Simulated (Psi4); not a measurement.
# SnN2H4 (Sn(NH2)2): wB97X-V/def2-SVP (core potential), part 2 of 2

Psi4 1.11.

### 3 The distorted shape, same level

Input file calc.inp:

```
memory 1600 MB

molecule system {
  0 1
  Sn     0.04661765     1.35032081    -2.64373063
  N      2.86605124     0.10346062    -0.32184304
  H      4.73697459     0.20713099    -0.67053530
  H      2.60332450    -0.87116374     1.62527785
  N     -2.79543595     0.20699871    -0.29648291
  H     -4.66477193     0.42227631    -0.60823103
  H     -2.58709365    -0.65607701     1.39128818
  units bohr
  symmetry c1
  no_reorient
  no_com
}

set globals {
  basis def2-SVP
  puream true
  e_convergence 1e-09
  d_convergence 1e-08
  scf_type pk
  dft_radial_points 99
  dft_spherical_points 590
}

E, wfn = energy('wb97x-v', return_wfn=True)
```

Launch:

```bash
$ psi4 -n 1 calc.inp calc.out
```

calc.out:

```text
Psi4 1.11 release

   => Loading Basis Set <=

    Name: DEF2-SVP
    Role: ORBITAL
    Keyword: BASIS

    !!!  WARNING: ECP capability is in beta. Please check occupations closely.  !!!

         ---------------------------------------------------------
                                   SCF
                              RKS Reference
                        1 Threads,   1525 MiB Core
         ---------------------------------------------------------

  ==> Geometry <==

    Molecular point group: c1
    Full point group: C1

    Geometry (in Bohr), charge = 0, multiplicity = 1:

       Center              X                  Y                   Z               Mass
    ------------   -----------------  -----------------  -----------------  -----------------
         SN           0.046617650000     1.350320810000    -2.643730630000   119.902201630000
         N            2.866051240000     0.103460620000    -0.321843040000    14.003074004430
         H            4.736974590000     0.207130990000    -0.670535300000     1.007825032230
         H            2.603324500000    -0.871163740000     1.625277850000     1.007825032230
         N           -2.795435950000     0.206998710000    -0.296482910000    14.003074004430
         H           -4.664771930000     0.422276310000    -0.608231030000     1.007825032230
         H           -2.587093650000    -0.656077010000     1.391288180000     1.007825032230

  Running in c1 symmetry.

  Rotational constants: A =      0.21298  B =      0.05641  C =      0.04460 [cm^-1]
  Rotational constants: A =   6385.07588  B =   1691.20176  C =   1337.06085 [MHz]
  Nuclear repulsion =  124.809311573771311

  Charge       = 0
  Multiplicity = 1
  Electrons    = 40
  Nalpha       = 20
  Nbeta        = 20

  ==> Algorithm <==

  SCF Algorithm Type is PK.
  DIIS enabled.
  MOM disabled.
  Fractional occupation disabled.
  Guess Type is SAD.
  Energy threshold   = 1.00e-09
  Density threshold  = 1.00e-08
  Integral threshold = 1.00e-12

  ==> Primary Basis <==

  Basis Set: DEF2-SVP
    Blend: DEF2-SVP
    Number of shells: 34
    Number of basis functions: 74
    Number of Cartesian functions: 78
    Spherical Harmonics?: true
    Max angular momentum: 2

  Core potential: DEF2-SVP
    Number of shells: 4
    Number of ECP primitives: 18
    Number of ECP core electrons: 28
    Max angular momentum: 3

  ==> DFT Potential <==

   => LibXC <=

    Version 7.1.2

   => Composite Functional: WB97X-V <=

    wB97X-V Hyb-GGA Exchange-Correlation Functional

    Deriv               =              1
    GGA                 =           TRUE
    Meta                =          FALSE

    Exchange Hybrid     =           TRUE
    MP2 Hybrid          =          FALSE

   => Exchange-Correlation Functionals <=

    1.0000   wB97X-V range-separated functional

   => Exact (HF) Exchange <=

    0.8330            HF,LR [omega = 0.3000]
    0.1670               HF

   => LibXC Density Thresholds  <==

    XC_HYB_GGA_XC_WB97X_V:  1.00E-14

   => VV10 Non-Local Parameters <=

    VV10 B              =     6.0000E+00
    VV10 C              =     1.0000E-02

   => Molecular Quadrature <=

    Radial Scheme          =       TREUTLER
    Pruning Scheme         =           NONE
    Nuclear Scheme         =       TREUTLER

    Blocking Scheme        =         OCTREE
    BS radius alpha        =              1
    Pruning alpha          =              1
    Radial Points          =             99
    Spherical Points       =            590
    Total Points           =         388785
    Total Blocks           =           2827
    Max Points             =            256
    Max Functions          =             73
    Weights Tolerance      =       1.00E-15

  ==> Integral Setup <==

  Using in-core PK algorithm.
   Calculation information:
      Number of atoms:                   7
      Number of AO shells:              34
      Number of primitives:             67
      Number of atomic orbitals:        78
      Number of basis functions:        74

      Integral cutoff                 1.00e-12
      Number of threads:                 1

  Performing in-core PK
  Using 11555100 doubles for integral storage.
  We computed 170409 shell quartets total.
  Whereas there are 177310 unique shell quartets.

  Computing range-separated integrals for PK
  We computed 170409 wK shell quartets total.
  Whereas there are 177310 wK unique shell quartets.

  ==> DiskJK: Disk-Based J/K Matrices <==

    J tasked:                  Yes
    K tasked:                  Yes
    wK tasked:                 Yes
    Omega:               3.000E-01
    Memory [MiB]:              470
    Schwarz Cutoff:          1E-12

  Cached 100.0% of DFT collocation blocks in 0.658 [GiB].

  Minimum eigenvalue in the overlap matrix is 2.6792308686E-02.
  Reciprocal condition number of the overlap matrix is 5.8151062523E-03.
    Using symmetric orthogonalization.

  ==> Pre-Iterations <==

  SCF Guess: Superposition of Atomic Densities via on-the-fly atomic UHF (no occupation information).

   -------------------------
    Irrep   Nso     Nmo
   -------------------------
     A         74      74
   -------------------------
    Total      74      74
   -------------------------

  ==> Iterations <==

                        Total Energy        Delta E     RMS |[F,P]|

   @RKS iter SAD:  -323.82755537479409   -3.23828e+02   0.00000e+00
   @RKS iter   1:  -325.64920454632608   -1.82165e+00   1.27258e-02 DIIS/ADIIS
   @RKS iter   2:  -325.58497074314005    6.42338e-02   1.36285e-02 DIIS/ADIIS
   @RKS iter   3:  -326.06514703877741   -4.80176e-01   9.32460e-04 DIIS/ADIIS
   @RKS iter   4:  -326.06775594795619   -2.60891e-03   3.00716e-04 DIIS/ADIIS
   @RKS iter   5:  -326.06803785573936   -2.81908e-04   1.34888e-04 DIIS/ADIIS
   @RKS iter   6:  -326.06808780842653   -4.99527e-05   5.40465e-05 DIIS
   @RKS iter   7:  -326.06809822888135   -1.04205e-05   5.64052e-06 DIIS
   @RKS iter   8:  -326.06809852734784   -2.98466e-07   1.31384e-06 DIIS
   @RKS iter   9:  -326.06809854695939   -1.96115e-08   3.36463e-07 DIIS
   @RKS iter  10:  -326.06809854838923   -1.42984e-09   1.02800e-07 DIIS
   @RKS iter  11:  -326.06809854856471   -1.75476e-10   2.55960e-08 DIIS
   @RKS iter  12:  -326.06809854857477   -1.00613e-11   4.85450e-09 DIIS
  Energy and wave function converged.

  ==> Post-Iterations <==

   Electrons on quadrature grid:
      Ntotal   =   40.0000010045 ; deviation = 1.005e-06

    Orbital Energies [Eh]
    ---------------------

    Doubly Occupied:

       1A    -14.391600     2A    -14.379104     3A     -5.180117
       4A     -3.532278     5A     -3.526761     6A     -3.521986
       7A     -1.117299     8A     -1.114875     9A     -1.112821
      10A     -1.108570    11A     -1.104297    12A     -0.920544
      13A     -0.893418    14A     -0.585773    15A     -0.559343
      16A     -0.530037    17A     -0.450088    18A     -0.356688
      19A     -0.329061    20A     -0.318616

    Virtual:

      21A      0.036109    22A      0.086224    23A      0.124095
      24A      0.183961    25A      0.211492    26A      0.219723
      27A      0.246970    28A      0.268088    29A      0.335126
      30A      0.386744    31A      0.397793    32A      0.443798
      33A      0.502544    34A      0.505030    35A      0.619559
      36A      0.665948    37A      0.722215    38A      0.757581
      39A      0.794633    40A      0.825938    41A      0.923950
      42A      0.947708    43A      0.948801    44A      1.023707
      45A      1.035905    46A      1.104769    47A      1.111973
      48A      1.118246    49A      1.425029    50A      1.426810
      51A      1.688348    52A      1.720321    53A      1.802458
      54A      1.853609    55A      1.894978    56A      1.922558
      57A      2.079473    58A      2.256900    59A      2.266894
      60A      2.287268    61A      2.524870    62A      2.617225
      63A      2.681462    64A      2.714199    65A      2.778461
      66A      2.870586    67A      3.091337    68A      3.218002
      69A      3.412526    70A      3.500553    71A     14.578657
      72A     15.198382    73A     15.517080    74A     52.107622

    Final Occupation by Irrep:
              A
    DOCC [    20 ]
    NA   [    20 ]
    NB   [    20 ]

  @RKS Final Energy:  -326.06809854857477

   => Energetics <=

    Nuclear Repulsion Energy =            124.8093115737713106
    One-Electron Energy =                -776.9369758669333805
    Two-Electron Energy =                 348.8021912932091482
    DFT Exchange-Correlation Energy =     -22.8981115581255530
    Empirical Dispersion Energy =           0.0000000000000000
    VV10 Nonlocal Energy =                  0.1554860095037211
    Total Energy =                       -326.0680985485747669

Computation Completed

Properties will be evaluated at   0.000000,   0.000000,   0.000000 [a0]

Properties computed using the SCF density matrix

 Multipole Moments:

 ------------------------------------------------------------------------------------
     Multipole            Electronic (a.u.)      Nuclear  (a.u.)        Total (a.u.)
 ------------------------------------------------------------------------------------

 L = 1.  Multiply by 2.5417464519 to convert [e a0] to [Debye]
 Dipole X            :         -1.6231133            1.6083288           -0.0147845
 Dipole Y            :        -31.1243502           30.9824397           -0.1419105
 Dipole Z            :         61.0334633          -60.7525558            0.2809075
 Magnitude           :                                                    0.3150654

 ------------------------------------------------------------------------------------

	total time  =         99 seconds =       1.65 minutes

    Psi4 run time: 0:01:39.66
```

Run time: 1.7 min. Hardware: 1 thread of Intel Xeon at 2.60GHz (Ice Lake), shared host; peak memory 1 GiB.

### 4 Results

The summary covers parts 1 to 2.

At wB97X-V/def2-SVP (core potential):

| quantity | value |
| --- | --- |
| first shape: total energy | -326.08081 Eh |
| first shape: dipole moment | 0.81 D |
| first shape: HOMO energy | -8.71 eV |
| first shape: LUMO energy | 0.98 eV |
| first shape: HOMO–LUMO gap | 9.68 eV |
| distorted shape: total energy | -326.06810 Eh |
| distorted shape: dipole moment | 0.80 D |
| distorted shape: HOMO energy | -8.67 eV |
| distorted shape: LUMO energy | 0.98 eV |
| distorted shape: HOMO–LUMO gap | 9.65 eV |
| energy change with the N2–H4 bond stretched from 1.009 to 1.161 Å | 0.346 eV |

What this shows: With the N2–H4 bond stretched from 1.009 to 1.161 Å the energy rises by 0.35 eV (33.4 kJ/mol). The first shape isn't relaxed at this level, so the change isn't measured from a minimum.
